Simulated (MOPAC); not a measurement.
**CH3ClGe (SMILES [CH3][Ge][Cl]): AM1**

Aim: the adiabatic ionisation energy of CH3ClGe at AM1, from 2 runs. 

The results are computed with MOPAC 23.2.5.

9 further runs of the same task are left out: 9 set aside as unsound or not needed.

### Step 1. The structure to begin with

CH3ClGe has 6 atoms, charge 0, and is taken as a singlet. SMILES: `[CH3][Ge][Cl]`. All atoms were displaced at random from a relaxed shape. The run starts from this shape.

Bond lengths: C1–Ge2 1.973 Å, Ge2–Cl3 2.185 Å, C1–H4 1.105 Å, C1–H5 1.072 Å, C1–H6 1.119 Å. Angles: C1–Ge2–Cl3 96.5°, Ge2–C1–H4 112.3°, Ge2–C1–H5 110.7°, Ge2–C1–H6 107.3°, H4–C1–H5 108.7°, H4–C1–H6 108.6°, H5–C1–H6 109.2°.

### Step 2. A geometry optimisation at AM1

File mol.mop:

```
DISP GNORM=0.01 PRECISE CHARGE=0 CYCLES=300 MULLIK AM1 AUX(PRECISION=9) THREADS=1
AM1 optimise
[CH3][Ge][Cl]
C     -0.367990     0.445754    -0.218763
Ge     1.401255     0.055611     0.562681
Cl     1.104729    -2.097791     0.779947
H     -0.494939     1.517951    -0.454125
H     -1.151194     0.145964     0.449006
H     -0.449759    -0.140012    -1.168271
```

Run with:

```sh
$ mopac mol.mop
```

mol.out:

```text
MOPAC v23.2.5
AM1 CALCULATION RESULTS
[...]
 *  GNORM      - EXIT WHEN GRADIENT NORM DROPS BELOW 0.010
[...]
           Empirical Formula: C H3 Ge Cl  =     6 atoms
      MOLECULAR POINT GROUP   :   Cs
[...]
 CYCLE:     1 TIME:   0.000 TIME LEFT:  2.00D  GRAD.:    63.638 HEAT: -2.793667
[...]
 CYCLE:    23 TIME:   0.000 TIME LEFT:  2.00D  GRAD.:     0.004 HEAT: -5.157481
[...]
     SCF FIELD WAS ACHIEVED
[...]
                              SUM =         -5.15748 KCAL/MOL = FINAL HEAT OF FORMATION
          TOTAL ENERGY            =       -625.46241 EV
          ELECTRONIC ENERGY       =      -1300.93323 EV
          CORE-CORE REPULSION     =        675.47081 EV
          COSMO AREA              =        111.90 SQUARE ANGSTROMS
          COSMO VOLUME            =        102.17 CUBIC ANGSTROMS
          GRADIENT NORM           =          0.00407          =       0.00166 PER ATOM
          IONIZATION POTENTIAL    =          8.685541 EV
          HOMO LUMO ENERGIES (EV) =         -8.686 -1.743
          NO. OF FILLED LEVELS    =          9
          MOLECULAR WEIGHT        =        123.0777         POINT GROUP:  Cs
[...]
                             CARTESIAN COORDINATES
   1    C       -0.355427764     0.485653682    -0.234138640
   2   Ge        1.353757180     0.000772909     0.548523858
   3   Cl        1.164711181    -2.073023924     0.808173783
   4    H       -0.435024939     1.575334967    -0.412344030
   5    H       -1.175463170     0.173706005     0.446525322
   6    H       -0.481424501    -0.044380365    -1.201757608
           Empirical Formula: C H3 Ge Cl  =     6 atoms
      MOLECULAR POINT GROUP   :   Cs
[...]
              NET ATOMIC CHARGES AND DIPOLE CONTRIBUTIONS
  ATOM NO.   TYPE          CHARGE      No. of ELECS.   s-Pop       p-Pop
    1          C          -0.602896        4.6029     1.28496     3.31794
    2         Ge           0.740002        3.2600     1.47045     1.78955
    3         Cl          -0.409171        7.4092     1.98272     5.42645
    4          H           0.094774        0.9052     0.90523
    5          H           0.088586        0.9114     0.91141
    6          H           0.088705        0.9113     0.91129
 DIPOLE           X         Y         Z       TOTAL
 POINT-CHG.     2.649     3.443     0.530     4.376
 HYBRID        -3.903    -1.922    -1.296     4.540
 SUM           -1.255     1.521    -0.766     2.115
[...]
 * JOB ENDED NORMALLY *
[...]
```

Wall time 0.08 s (1 thread of Arm Neoverse V2, shared host).

The path in brief:

| step | energy from the first frame kept (eV) | largest force (eV/Å) |
| --- | --- | --- |
| 0 | 0.0000 | 1.5960 |
| 1 | -0.0590 | 1.4212 |
| 2 | -0.0846 | 0.4095 |
| 3 | -0.0900 | 0.2219 |
| 4 | -0.0915 | 0.2612 |
| 5 | -0.0934 | 0.1590 |
| 6 | -0.0954 | 0.1273 |
| 7 | -0.0974 | 0.0798 |
| 8 | -0.0982 | 0.0976 |
| 9 | -0.0996 | 0.1107 |
| 10 | -0.1016 | 0.0750 |
| 11 | -0.1022 | 0.0453 |
| 12 | -0.1023 | 0.0329 |
| 13 | -0.1024 | 0.0157 |
| 14 | -0.1024 | 0.0126 |
| 15 | -0.1025 | 0.0153 |
| 16 | -0.1025 | 0.0070 |
| 17 | -0.1025 | 0.0033 |
| 18 | -0.1025 | 0.0014 |
| 19 | -0.1025 | 0.0013 |
| 20 | -0.1025 | 0.0006 |
| 21 | -0.1025 | 0.0004 |
| 22 | -0.1025 | 0.0001 |

After the run. Bond lengths: C1–Ge2 1.941 Å, Ge2–Cl3 2.099 Å, C1–H4 1.107 Å, C1–H5 1.110 Å, C1–H6 1.110 Å. Angles: C1–Ge2–Cl3 102.6°, Ge2–C1–H4 112.0°, Ge2–C1–H5 109.4°, Ge2–C1–H6 109.4°, H4–C1–H5 108.8°, H4–C1–H6 108.7°, H5–C1–H6 108.4°.

### Step 3. The doublet cation: a geometry optimisation at AM1

File ch3clge.mop:

```
DOUBLET DISP UHF GNORM=0.05 CHARGE=1 CYCLES=300 AM1 AUX(PRECISION=6) THREADS=1
CH3ClGe

C     -0.355428 +1     0.485654 +1    -0.234139 +1
Ge     1.353757 +1     0.000773 +1     0.548524 +1
Cl     1.164711 +1    -2.073024 +1     0.808174 +1
H     -0.435025 +1     1.575335 +1    -0.412344 +1
H     -1.175463 +1     0.173706 +1     0.446525 +1
H     -0.481425 +1    -0.044380 +1    -1.201758 +1
```

Run with:

```sh
$ mopac ch3clge.mop
```

ch3clge.out:

```text
MOPAC v23.2.5
AM1 CALCULATION RESULTS
[...]
 *  GNORM      - EXIT WHEN GRADIENT NORM DROPS BELOW 0.050
[...]
           Empirical Formula: C H3 Ge Cl  =     6 atoms
      MOLECULAR POINT GROUP   :   Cs
[...]
 CYCLE:     1 TIME:   0.000 TIME LEFT:  2.00D  GRAD.:    32.416 HEAT:  187.7625
[...]
 CYCLE:    20 TIME:   0.000 TIME LEFT:  2.00D  GRAD.:     0.033 HEAT:  185.3516
[...]
     SCF FIELD WAS ACHIEVED
[...]
                              SUM =        185.35160 KCAL/MOL = FINAL HEAT OF FORMATION
          TOTAL ENERGY            =       -617.20116 EV
          ELECTRONIC ENERGY       =      -1282.04245 EV
          CORE-CORE REPULSION     =        664.84129 EV
          COSMO AREA              =        111.48 SQUARE ANGSTROMS
          COSMO VOLUME            =        100.50 CUBIC ANGSTROMS
          GRADIENT NORM           =          0.03299          =       0.01347 PER ATOM
          IONIZATION POTENTIAL    =         16.300047 EV
          ALPHA SOMO LUMO (EV)    =        -16.300 -8.471
          BETA  SOMO LUMO (EV)    =        -17.412 -7.932
          NO. OF ALPHA ELECTRONS  =          9
          NO. OF BETA  ELECTRONS  =          8
          MOLECULAR WEIGHT        =        123.0777         POINT GROUP:  C1
[...]
                             CARTESIAN COORDINATES
   1    C       -0.364754729     0.611020962    -0.255610669
   2   Ge        1.246906564    -0.092016731     0.505116553
   3   Cl        1.326469423    -2.108656643     0.897282949
   4    H       -0.321751374     1.721220375    -0.324374164
   5    H       -1.257078775     0.337807444     0.353552180
   6    H       -0.533464579     0.211650630    -1.282747719
           Empirical Formula: C H3 Ge Cl  =     6 atoms
      MOLECULAR POINT GROUP   :   C1
[...]
              NET ATOMIC CHARGES AND DIPOLE CONTRIBUTIONS
  ATOM NO.   TYPE          CHARGE      No. of ELECS.   s-Pop       p-Pop
    1          C          -0.612810        4.6128     1.27329     3.33952
    2         Ge           1.355624        2.6444     1.07808     1.56630
    3         Cl          -0.198046        7.1980     1.98303     5.21502
    4          H           0.148414        0.8516     0.85159
    5          H           0.153218        0.8468     0.84678
    6          H           0.153599        0.8464     0.84640
 DIPOLE           X         Y         Z       TOTAL
 POINT-CHG.     1.269     4.042    -0.233     4.243
 HYBRID        -0.949    -0.193    -0.343     1.028
 SUM            0.320     3.850    -0.576     3.906
[...]
                    (S**2)  =    0.753899
[...]
 * JOB ENDED NORMALLY *
[...]
```

It took 0.08 s on 1 thread of Arm Neoverse V2, shared host.

Steps, from the record of the run:

| step | energy from the first frame kept (eV) | largest force (eV/Å) |
| --- | --- | --- |
| 0 | 0.0000 | 1.0802 |
| 1 | -0.0166 | 0.6818 |
| 2 | -0.0314 | 0.4762 |
| 3 | -0.0364 | 0.5308 |
| 4 | -0.0460 | 0.3612 |
| 5 | -0.0536 | 0.3217 |
| 6 | -0.0642 | 0.2556 |
| 7 | -0.0761 | 0.1516 |
| 8 | -0.0853 | 0.2609 |
| 9 | -0.0899 | 0.2144 |
| 10 | -0.0953 | 0.3167 |
| 11 | -0.1000 | 0.1551 |
| 12 | -0.1026 | 0.0998 |
| 13 | -0.1033 | 0.0922 |
| 14 | -0.1040 | 0.0751 |
| 15 | -0.1044 | 0.0444 |
| 16 | -0.1045 | 0.0245 |
| 17 | -0.1045 | 0.0025 |
| 18 | -0.1045 | 0.0014 |
| 19 | -0.1045 | 0.0010 |

After the run. Bond lengths: C1–Ge2 1.916 Å, Ge2–Cl3 2.056 Å, C1–H4 1.113 Å, C1–H5 1.114 Å, C1–H6 1.115 Å. Angles: C1–Ge2–Cl3 117.9°, Ge2–C1–H4 111.0°, Ge2–C1–H5 111.5°, Ge2–C1–H6 111.2°, H4–C1–H5 108.0°, H4–C1–H6 107.8°, H5–C1–H6 107.1°.

### Step 4. Summary of results

Level: AM1.

| quantity | value |
| --- | --- |
| run 1, AM1: total energy at the end | -22.98532 Eh |
| run 1, AM1: dipole moment | 2.11 D |
| run 1, AM1: HOMO energy | -8.69 eV |
| run 1, AM1: LUMO energy | -1.74 eV |
| run 1, AM1: HOMO–LUMO gap | 6.94 eV |
| run 1, AM1: heat of formation | -5.2 kcal/mol |
| doublet cation: total energy at the end | -22.68172 Eh |
| doublet cation: HOMO energy (over α and β) | -16.30 eV |
| doublet cation: LUMO energy (over α and β) | -8.47 eV |
| doublet cation: heat of formation | 185.4 kcal/mol |
| doublet cation: ⟨S²⟩ | 0.754 |
| adiabatic ionisation energy (to the doublet cation, no zero-point term) | 8.261 eV |

**Reading.** The adiabatic ionisation energy (to the doublet cation, no zero-point term) is 8.26 eV (191 kcal/mol). The optimisation (run 1, AM1) took 22 steps and changed the energy by -0.103 eV. The optimisation (doublet cation) took 19 steps and changed the energy by -0.105 eV.
